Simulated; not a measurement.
# ZrSnTe: the cost of one run

Method: DFT PBE, scalar-relativistic, plane waves, PAW.

## (1) Starting point

It takes space group Cmmm (No. 65, orthorhombic). The conventional cell has a = 4.602 Å, b = 8.094 Å, c = 4.477 Å, α = 90.00°, β = 90.00°, γ = 90.00°. Around Zr (site symmetry mmm) lie 2 Sn at 2.24 Å. Around Sn (site symmetry mmm) lie 2 Zr at 2.24 Å and 2 Te at 2.30 Å. Te (site symmetry mmm) is surrounded by 2 Sn at 2.30 Å.

Coordinates:

```
Zr Sn Te
1.0
     2.30085   -4.04687    0.00000
     2.30085    4.04687    0.00000
     0.00000    0.00000    4.47674
Zr Sn Te
1 1 1
Direct
  0.00000 0.00000 0.50000
  0.00000 0.00000 0.00000
  0.50000 0.50000 0.00000
```

The cell is invented: random cell by space group and Wyckoff sites (Cmmm, No. 65). Lengths come from tabulated atomic sizes and are only a guess.

## (2) The guess as it stands, on a coarse mesh

Input file input.yaml:

```yaml
crystal:
  lattice:
    - [2.30085446, -4.04686707, 0.0]
    - [2.30085446, 4.04686707, 0.0]
    - [0.0, 0.0, 4.47673616]
  atoms:
    - { symbol: Zr, position: [0.0, 0.0, 0.5] }
    - { symbol: Sn, position: [0.0, 0.0, 0.0] }
    - { symbol: Te, position: [0.5, 0.5, 0.0] }
basis:
  ecutwfc: 420
kpoints:
  mp_grid: { grid: [4, 4, 4] }
hamiltonian:
  xc: pbe
scf:
  occupations: { method: gaussian, width: 0.1 }
  lower_state_search: "off"
output:
  forces: true
  stress: true
  eigenvalues: true
```

The run is started by

```bash
$ dft run input.yaml --threads 1 --pin off --max-ram 2560MiB --backend cpu --events-out ev --progress --plain --runs-dir out
```

Q: Estimate wall time and peak memory on 1 thread of Arm Neoverse V1, shared host.

About 3.2 s, with a peak of 0.37 GiB.
